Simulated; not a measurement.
**HfGe (CsCl type): how the settings move a single-point run**

How sensitive is a single-point run of HfGe (CsCl type) to its settings? A reference run comes first, then one run with altered input.

Method: reference: DFT, PBEsol, PAW with the program's default frozen-core files, scalar-relativistic.

1 further run of the same task is left out (it didn't finish). Runs told in other sessions of the task aren't counted.

## Step 1: The structure to begin with

Symmetry: Pm-3m, No. 221, cubic system. Conventional cell: a = 3.005 Å, b = 3.005 Å, c = 3.005 Å, α = 90.00°, β = 90.00°, γ = 90.00°. Hf (site symmetry m-3m) is surrounded by 8 Ge at 2.60 Å. Ge (site symmetry m-3m) is surrounded by 8 Hf at 2.60 Å.

Coordinates:

```cif
data_structure
_symmetry_space_group_name_H-M 'Pm-3m'
_symmetry_Int_Tables_number 221
_cell_length_a 3.0053
_cell_length_b 3.0053
_cell_length_c 3.0053
_cell_angle_alpha 90.000
_cell_angle_beta 90.000
_cell_angle_gamma 90.000
_cell_volume 27.14
loop_
_atom_site_label
_atom_site_type_symbol
_atom_site_symmetry_multiplicity
_atom_site_Wyckoff_symbol
_atom_site_fract_x
_atom_site_fract_y
_atom_site_fract_z
_atom_site_occupancy
Hf1 Hf 1 a 0.00000 0.00000 0.00000 1
Ge1 Ge 1 b 0.50000 0.50000 0.50000 1
```

## Step 2: Reference

Contents of input.yaml:

```yaml
crystal:
  lattice:
    - [3.0052990978, 0.0, 0.0]
    - [0.0, 3.0052990978, 0.0]
    - [0.0, 0.0, 3.0052990978]
  atoms:
    - { symbol: Hf, position: [0.0, 0.0, 0.0] }
    - { symbol: Ge, position: [0.5, 0.5, 0.5] }
kpoints:
  mp_grid: { grid: [13, 13, 13] }
scf:
  occupations: { method: fermi_dirac, width: 0.05 }
hamiltonian:
  xc: pbesol
  pseudopotentials: { kind: paw }
output:
  forces: true
  stress: true
  eigenvalues: true
  populations: true
```

The run is started by

```bash
> dft run input.yaml --threads 1 --pin off --max-ram 2048MiB --backend cpu --events-out ev --progress --plain --runs-dir out
```

From the output:

```text
[...]
Basis set: ecut = 420 eV, 515 PW (Γ), exchange–correlation on 48×48×48 points (8 copies of the dense FFT grid, shifted against one another)
[...]
k-points: 84 of 2197
[...]
SCF iter   1: F=—  HF=-19850.768129 eV  |F-HF|=—  |Δ(HF+E_count)|=         —  Δρ=7.60e-3  dr2=1.74e-2  ethr=1.77e-3  ⟨swp⟩=5.4  Hψ=7848  notcnv=0
preconditioner: auto → none  [metal: Δε(μ)=0.022 eV  Ē_g=20.307 eV  σ=0.050 eV  W_gap=0.11  n_scr=6 (ndim 8)  ℏωp=43.9 eV  f_vac=0.000  D(μ)=1.97/eV (n_scr^D=26)  sad-step TF]
SCF iter   2: F=—  HF=-19850.767420 eV  |F-HF|=—  |Δ(HF+E_count)|=   7.09e-4  Δρ=4.64e-3  dr2=6.37e-3  ethr=4.36e-5  ⟨swp⟩=2.3  Hψ=3899  notcnv=0
[...]
SCF iter   6: F=—  HF=-19850.766196 eV  |F-HF|=—  |Δ(HF+E_count)|=   1.72e-7  Δρ=4.40e-5  dr2=3.10e-7  ethr=9.96e-9  ⟨swp⟩=2.1  Hψ=3407  notcnv=0  defer=1
SCF iter   7: F=-19850.766196 eV  HF=-19850.766196 eV  |F-HF|=6.62e-9  |Δ(HF+E_count)|=   2.23e-8  Δρ=4.15e-6  dr2=1.91e-9  ethr=2.50e-10  ⟨swp⟩=5.2  Hψ=8333  notcnv=0
[...]
SCF converged after 7 iterations
Free energy (F): -19850.766196 eV
[...]
E sigma→0 (E₀):  -19850.757933 eV
[...]
Fermi energy:    24.868417 eV
[...]
  P = ⅓ Tr σ = 64.7497 GPa (647.497 kbar)
[...]
```

It took 4.9 s on 1 thread of Arm Neoverse V1, shared host; peak memory 0.35 GiB.

## Step 3: Variant: hubbard.sites [{species: Hf, l: d, u_eff: 4.0}], hubbard.double_counting fll, ecutwfc 350 eV

Changes to input.yaml since step 2:

```diff
@@ -15,2 +15,3 @@
   pseudopotentials: { kind: paw }
+  hubbard: { sites: [{ species: Hf, l: d, u_eff: 4.0 }], double_counting: fll }
 output:
@@ -20 +21,3 @@
   populations: true
+basis:
+  ecutwfc: "350 eV"
```

The run is started by

```bash
> dft run input.yaml --threads 1 --pin off --max-ram 2048MiB --backend cpu --events-out ev --progress --plain --runs-dir out
```

The log of the run (excerpt; [...] marks lines left out):

```text
Warning: basis.ecutwfc = 350 eV is below the records' recommended 420 eV, and the density's cutoff is lower with it unless basis.ecutrho_ratio is high enough to keep the records' density cutoff: compare with a run at a higher cutoff
Hf: projections on atomic orbitals take those of the free atom [Kr 4d10] 4f14 5s2 5p6 5d2 6s2, of charge +0.00 (hamiltonian.pseudopotentials.projection_atoms); the dataset's partial waves leave at most 4.9e-5 of an orbital's norm unspanned inside its sphere
Ge: projections on atomic orbitals take those of the free atom [Ar] 3d10 4s2 4p2, of charge +0.00 (hamiltonian.pseudopotentials.projection_atoms); the dataset's partial waves leave at most 1.2e-6 of an orbital's norm unspanned inside its sphere
[...]
Pseudopotentials: kind: paw
Pseudopotential: Hf, paw, valence charge 26, recommended cutoff 420 eV (normal)
Pseudopotential: Ge, paw, valence charge 14, recommended cutoff 420 eV (normal)
Functional definition: PBEsol
[...]
Crystal: 2 atoms, lattice volume = 27.143 Å³
Basis set: ecut = 350 eV, 437 PW (Γ), exchange–correlation on 40×40×40 points (8 copies of the dense FFT grid, shifted against one another)
Bands: 24, of which v1, the nominal top of the filled ones, is band 20 counted from 1 (19 counted from 0)
Symmetry: 48 space group operations
Space group: Pm-3m (ITA 221), of the structure as read, at distance tolerance 3.0e-5 Å
k-points: 84 of 2197
[...]
SCF iter   1: F=—  HF=-19846.169923 eV  |F-HF|=—  |Δ(HF+E_count)|=         —  Δρ=6.60e-2  dr2=1.27e0  ethr=3.10e-3  ⟨swp⟩=4.5  Hψ=7187  notcnv=0
[...]
SCF iter   8: F=-19846.192539 eV  HF=-19846.192539 eV  |F-HF|=7.43e-8  |Δ(HF+E_count)|=   7.87e-7  Δρ=1.84e-5  dr2=3.57e-8  ethr=2.50e-10  ⟨swp⟩=3.3  Hψ=9283  notcnv=0
[...]
SCF converged after 8 iterations
Free energy (F): -19846.192539 eV
[...]
E sigma→0 (E₀):  -19846.185819 eV
Entropy (-TS):   -0.013441 eV (-6.720 meV/atom)
Fermi energy:    25.162955 eV
[...]
--- Forces (eV/Å), atoms counted from 1 ---
  atom   1  Hf    -0.00000000    -0.00000000     0.00000000
  atom   2  Ge     0.00000000    -0.00000000     0.00000000
[...]
--- Stress (GPa, compression-positive) ---
       71.344977       0.000000       0.000000
        0.000000      71.344977       0.000000
        0.000000       0.000000      71.344977
  P = ⅓ Tr σ = 71.3450 GPa (713.450 kbar)
--- Band table (eV; the first three rows and the last of 84) ---
  k-point 0: bands = ["-36.3522", "-4.9212", "-4.9212", "-4.9212", "0.5224", "0.5224", "0.5969", "0.5969", "0.5969", "11.3013", "13.7044", "13.7044", "13.7044", "13.7153", "13.7468", "13.7468", "13.7468", "22.4813", "22.4813", "27.9382", "27.9382", "27.9382", "30.5354", "30.5354"]
[...]
Occupation matrices written to <dir>
--- Löwdin populations: 2 sites ---
  site symbol       q [e]
     0     Hf     25.9824
     1     Ge     13.9673
  spilling = 0.001258 (of n_electrons = 40.000000)
```

It took 7.1 s on 1 thread of Arm Neoverse V1, shared host; peak memory 0.35 GiB.

Changing the Hubbard U, double counting of the Hubbard term and cutoff moves the energy by +2.29 eV/atom, and the pressure goes from 64.7 to 71.3 GPa. The U term adds an energy of its own, so the shift says nothing about which run is better. The log warns that the cutoff is under what these potentials recommend, so the shift holds truncation error. Cost: 8 SCF cycles against 7, 7.1 s against 4.9 s.

## Step 4: Comparison

| run | ending | energy change | pressure (GPa) | gap (eV) | force (eV/Å) | cycles | time |
| --- | --- | --- | --- | --- | --- | --- | --- |
| reference | converged | 0 | 64.7 | 0.00 | 0.00 | 7 | 4.9 s |
| 1: hubbard.sites [{species: Hf, l: d, u_eff: 4.0}], hubbard.double_counting fll, ecutwfc 350 eV | converged | +2.29 eV/atom (Hubbard term changed: no physical gain or loss) | 71.3 | 0.00 | 0.00 | 8 | 7.1 s |

Residual by cycle in the longest SCF loop of each run; runs are numbered as in the table. The quantity is the density residual dr2, in eV.

```csv
cycle,reference,run 1
1,0.0174,1.27
2,0.00637,0.445
3,4.6e-4,0.0291
4,3.9e-5,0.00112
5,4.0e-6,0.00114
6,3.1e-7,1.7e-5
7,1.9e-9,3.8e-6
8,-,3.6e-8
```

Changing the Hubbard U, double counting of the Hubbard term and cutoff moves the energy by +2.29 eV/atom, and the pressure goes from 64.7 to 71.3 GPa. The U term adds an energy of its own, so the shift says nothing about which run is better. The log warns that the cutoff is under what these potentials recommend, so the shift holds truncation error. Cost: 8 SCF cycles against 7, 7.1 s against 4.9 s. Run 1 ran under the cutoff that the potentials recommend, as the log warns, so basis error is mixed into its values. A changed U is a change of model: its shifts are not errors of convergence. The structure is not at rest: the sound run finds 65 GPa, so these are no properties of the relaxed crystal. 
